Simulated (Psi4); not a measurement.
# HSE06/6-31G(d) (spherical functions) run of C3H7B (SMILES C=CBC)

What is the energy change on altering one bond length of C3H7B at HSE06/6-31G* (spherical functions)? 

The calculation is run with Psi4 1.11.

## 1. The system as given

C3H7B has 11 atoms, charge 0, and is taken as a singlet. As SMILES, `C=CBC`. Geometry: relaxed at PBE0-D4/def2-TZVP. This is one conformer, not always the lowest.

Bond lengths: C1–C2 1.337 Å, C2–B3 1.544 Å, B3–C4 1.560 Å, C1–H5 1.087 Å, C1–H6 1.087 Å, C2–H7 1.091 Å, B3–H8 1.203 Å, C4–H9 1.098 Å, C4–H10 1.090 Å, C4–H11 1.098 Å. Some angles: C1–C2–B3 121.1°, C2–B3–C4 121.9°, C1–C2–H7 117.6°, B3–C2–H7 121.2°, C2–C1–H5 123.0°, C2–C1–H6 120.6°, C2–B3–H8 116.7°, C4–B3–H8 121.5°, B3–C4–H9 109.7°, B3–C4–H10 115.5°.

## 2. A single-point energy at HSE06/6-31G(d) (spherical functions)

The input, job.json:

```json
{
 "schema_name": "qcschema_input",
 "schema_version": 1,
 "molecule": {
  "schema_name": "qcschema_molecule",
  "schema_version": 2,
  "symbols": ["C", "C", "B", "C", "H", "H", "H", "H", "H", "H", "H"],
  "geometry": [-3.42267196, 0.74984333, 1.83322331, -1.78163379, -0.23564885, 0.18443727, 1.05219951, 0.45277838, 0.2808133, 2.99899536, -0.69711997, -1.61193638, -5.42672651, 0.29933262, 1.82320777, -2.78885781, 2.06490374, 3.27735202, -2.51541444, -1.54730775, -1.22548739, 1.69036002, 1.9229853, 1.89312763, 2.41866047, -0.27268748, -3.55816532, 4.94749197, -0.07691185, -1.36476021, 2.95118529, -2.76807083, -1.49326158],
  "molecular_charge": 0,
  "molecular_multiplicity": 1,
  "fix_symmetry": "c1",
  "fix_com": true,
  "fix_orientation": true
 },
 "driver": "energy",
 "model": {
  "method": "hse06",
  "basis": "6-31G*"
 },
 "keywords": {
  "puream": true,
  "e_convergence": 1e-09,
  "d_convergence": 1e-08,
  "scf_type": "pk",
  "dft_radial_points": 99,
  "dft_spherical_points": 590,
  "scf_properties": ["MULLIKEN_CHARGES", "WIBERG_LOWDIN_INDICES", "LOWDIN_CHARGES"]
 }
}
```

Command:

```sh
$ psi4 --qcschema job.json -n 1 --memory 2200MB
```

stdout:

```text
[...]
  Running in c1 symmetry.
[...]
  Nuclear repulsion =   98.722250636863905
[...]
  Multiplicity = 1
[...]
  Nalpha       = 15
  Nbeta        = 15
[...]
    Number of basis functions: 70
[...]
   @RKS iter   1:  -142.85756221482075   -4.55896e-01   1.06524e-02 ADIIS/DIIS
[...]
   @RKS iter  11:  -143.17077848560314   -9.04947e-11   2.90231e-09 DIIS
[...]
    Orbital Energies [Eh]
    ---------------------
    Doubly Occupied:
       1A    -10.226074     2A    -10.194562     3A    -10.175550
       4A     -6.747767     5A     -0.769048     6A     -0.694906
       7A     -0.577074     8A     -0.485774     9A     -0.430093
      10A     -0.408049    11A     -0.387106    12A     -0.370958
      13A     -0.308560    14A     -0.297334    15A     -0.277707
[...]
  @RKS Final Energy:  -143.17077848560314
   => Energetics <=
    Nuclear Repulsion Energy =             98.7222506368639046
    One-Electron Energy =                -386.2578711462299452
    Two-Electron Energy =                 162.1128531677021840
    DFT Exchange-Correlation Energy =     -17.7480111439393049
    Empirical Dispersion Energy =           0.0000000000000000
    VV10 Nonlocal Energy =                  0.0000000000000000
    Total Energy =                       -143.1707784856031367
[...]
 Multipole Moments:
 ------------------------------------------------------------------------------------
     Multipole            Electronic (a.u.)      Nuclear  (a.u.)        Total (a.u.)
 ------------------------------------------------------------------------------------
 L = 1.  Multiply by 2.5417464519 to convert [e a0] to [Debye]
 Dipole X            :          6.4019901           -6.6941658           -0.2921757
 Dipole Y            :         -0.9138570            0.7885827           -0.1252743
 Dipole Z            :         -3.2621445            3.1904246           -0.0717199
 Magnitude           :                                                    0.3258896
[...]
  Mulliken Charges: (a.u.)
   Center  Symbol    Alpha    Beta     Spin     Total
       1     C     3.17841  3.17841  0.00000 -0.35682
       2     C     3.09499  3.09499  0.00000 -0.18997
       3     B     2.39123  2.39123  0.00000  0.21754
       4     C     3.34682  3.34682  0.00000 -0.69364
       5     H     0.41416  0.41416  0.00000  0.17168
       6     H     0.40909  0.40909  0.00000  0.18182
       7     H     0.42538  0.42538  0.00000  0.14924
       8     H     0.51374  0.51374  0.00000 -0.02748
       9     H     0.40832  0.40832  0.00000  0.18336
      10     H     0.40955  0.40955  0.00000  0.18090
      11     H     0.40831  0.40831  0.00000  0.18338
[...]
```

The result, in JSON:

```text
{
 "driver": "energy",
 "model": {
  "method": "hse06",
  "basis": "6-31G*"
 },
 "success": true,
 "return_result": -143.17077848560314,
 "properties": {
  "calcinfo_nbasis": 70,
  "calcinfo_nmo": 70,
  "calcinfo_nalpha": 15,
  "calcinfo_nbeta": 15,
  "calcinfo_natom": 11,
  "nuclear_repulsion_energy": 98.7222506368639,
  "return_energy": -143.17077848560314,
  "scf_one_electron_energy": -386.25787114622995,
  "scf_two_electron_energy": 162.11285316770218,
  "scf_xc_energy": -17.748011143939305,
  "scf_dipole_moment": [-0.2921756778804614, -0.12527426123402552, -0.07171986778833928],
  "scf_total_energy": -143.17077848560314,
  "scf_iterations": 11
 }
}
```

Wall time 41 s (1 thread of Intel Xeon Platinum 8488C (Sapphire Rapids), shared host); peak memory 1.4 GiB.

## 3. The distorted shape: energy and forces at HSE06/6-31G(d) (spherical functions)

The input, job.dat:

```
memory 2.2 GB

molecule {
  0 1
  C
  C 1 R2
  B 2 R3 1 A3
  C 3 R4 2 A4 1 D4
  H 1 R5 2 A5 3 D5
  H 1 R6 5 A6 2 D6
  H 2 R7 1 A7 6 D7
  H 3 R8 2 A8 7 D8
  H 4 R9 3 A9 8 D9
  H 4 R10 9 A10 3 D10
  H 4 R11 10 A11 9 D11

  R2 = 1.336913
  R3 = 1.544058
  A3 = 121.14888
  R4 = 1.56038
  A4 = 121.8707
  D4 = 179.43695
  R5 = 1.086979
  A5 = 123.02449
  D5 = -179.72302
  R6 = 1.086633
  A6 = 116.42518
  D6 = -179.87537
  R7 = 1.090512
  A7 = 117.61317
  D7 = 179.93623
  R8 = 1.203028
  A8 = 116.65593
  D8 = 179.70962
  R9 = 1.2626
  A9 = 109.7354
  D9 = -122.82647
  R10 = 1.08995
  A10 = 108.3957
  D10 = -126.93287
  R11 = 1.097989
  A11 = 108.38955
  D11 = 112.9385
  symmetry c1
  no_reorient
  no_com
}

set {
  reference rks
  puream true
  e_convergence 1e-09
  d_convergence 1e-08
  scf_type pk
  dft_radial_points 99
  dft_spherical_points 590
}

energy_value, wavefunction = gradient("hse06/6-31G*", return_wfn=True)
oeprop(wavefunction, "QUADRUPOLE", "MULLIKEN_CHARGES", "DIPOLE", title="HSE06")
```

Command:

```sh
$ psi4 -i job.dat -o job.out -n 1
```

job.out:

```text
[...]
  Running in c1 symmetry.
[...]
  Nuclear repulsion =   98.188344527651424
[...]
  Multiplicity = 1
[...]
  Nalpha       = 15
  Nbeta        = 15
[...]
    Number of basis functions: 70
[...]
   @RKS iter   1:  -142.84491551165544   -4.98967e-01   1.05543e-02 DIIS/ADIIS
[...]
   @RKS iter  11:  -143.15912794345499   -2.81659e-11   4.97834e-09 DIIS
[...]
    Orbital Energies [Eh]
    ---------------------
    Doubly Occupied:
       1A    -10.225853     2A    -10.194506     3A    -10.193002
       4A     -6.748703     5A     -0.768845     6A     -0.685437
       7A     -0.576489     8A     -0.485443     9A     -0.430179
      10A     -0.407202    11A     -0.376275    12A     -0.365944
      13A     -0.309414    14A     -0.297019    15A     -0.277145
[...]
  @RKS Final Energy:  -143.15912794345499
   => Energetics <=
    Nuclear Repulsion Energy =             98.1883445276514237
    One-Electron Energy =                -385.2123633690833913
    Two-Electron Energy =                 161.5733870530447973
    DFT Exchange-Correlation Energy =     -17.7084961550678521
    Empirical Dispersion Energy =           0.0000000000000000
    VV10 Nonlocal Energy =                  0.0000000000000000
    Total Energy =                       -143.1591279434549904
[...]
  -Total Gradient:
     Atom            X                  Y                   Z
    ------   -----------------  -----------------  -----------------
       1       -0.000177938359     0.000115464339     0.004685588470
       2       -0.000539805944    -0.000386881043    -0.005177574890
       3        0.003005770674    -0.001026964521     0.001414382819
       4        0.045761306976    -0.030447720102    -0.021473004287
       5        0.000114353119    -0.001133461294     0.001651431731
       6        0.000056932896     0.000952325492     0.001359443700
       7        0.000095350019    -0.001443343641    -0.000892570869
       8       -0.000237806038     0.001298107832     0.000125116323
       9       -0.051411514289     0.033585746460     0.022713384906
      10        0.002463077244     0.000602209952    -0.002251247397
      11        0.000870741517    -0.002108890291    -0.002154604016
[...]
 Multipole Moments:
 ------------------------------------------------------------------------------------
     Multipole            Electronic (a.u.)      Nuclear  (a.u.)        Total (a.u.)
 ------------------------------------------------------------------------------------
 L = 1.  Multiply by 2.5417464519 to convert [e a0] to [Debye]
 Dipole X            :          0.1212316           -0.0855810            0.0356506
 Dipole Y            :          0.1945340            0.0946323            0.2891663
 Dipole Z            :         -1.4771537            1.3771879           -0.0999658
 Magnitude           :                                                    0.3080281
 L = 2.  Multiply by 1.3450342976 to convert [e a0^2] to [Debye ang]
 Quadrupole XX       :        -26.0972026            6.2395260          -19.8576765
 Quadrupole XY       :          0.3585018           -0.4381767           -0.0796750
[...]
  Mulliken Charges: (a.u.)
   Center  Symbol    Alpha    Beta     Spin     Total
       1     C     3.17878  3.17878  0.00000 -0.35756
       2     C     3.09431  3.09431  0.00000 -0.18863
       3     B     2.38765  2.38765  0.00000  0.22469
       4     C     3.33418  3.33418  0.00000 -0.66837
       5     H     0.41415  0.41415  0.00000  0.17169
       6     H     0.40927  0.40927  0.00000  0.18146
       7     H     0.42513  0.42513  0.00000  0.14973
       8     H     0.51322  0.51322  0.00000 -0.02644
       9     H     0.42876  0.42876  0.00000  0.14248
      10     H     0.40801  0.40801  0.00000  0.18397
      11     H     0.40652  0.40652  0.00000  0.18696
[...]
```

It took 50 s on 1 thread of Intel Xeon Platinum 8488C (Sapphire Rapids), shared host; peak memory 1.4 GiB.

## 4. Outcome

Level: HSE06/6-31G* (spherical functions).

| quantity | value |
| --- | --- |
| first shape: total energy | -143.17078 Eh |
| first shape: dipole moment | 0.83 D |
| first shape: HOMO energy | -7.56 eV |
| first shape: LUMO energy | -1.64 eV |
| first shape: HOMO–LUMO gap | 5.91 eV |
| distorted shape: total energy | -143.15913 Eh |
| distorted shape: dipole moment | 0.78 D |
| distorted shape: HOMO energy | -7.54 eV |
| distorted shape: LUMO energy | -1.67 eV |
| distorted shape: HOMO–LUMO gap | 5.87 eV |
| distorted shape: largest force on an atom | 3.367 eV/Å |
| energy change with the C4–H9 bond stretched from 1.098 to 1.263 Å | 0.317 eV |

What this shows: With the C4–H9 bond stretched from 1.098 to 1.263 Å the energy rises by 0.32 eV (30.6 kJ/mol). The first shape isn't relaxed at this level, so the change isn't measured from a minimum. Mulliken charges (first shape) run from -0.69 on C4 to +0.22 on B3; they depend strongly on the basis.
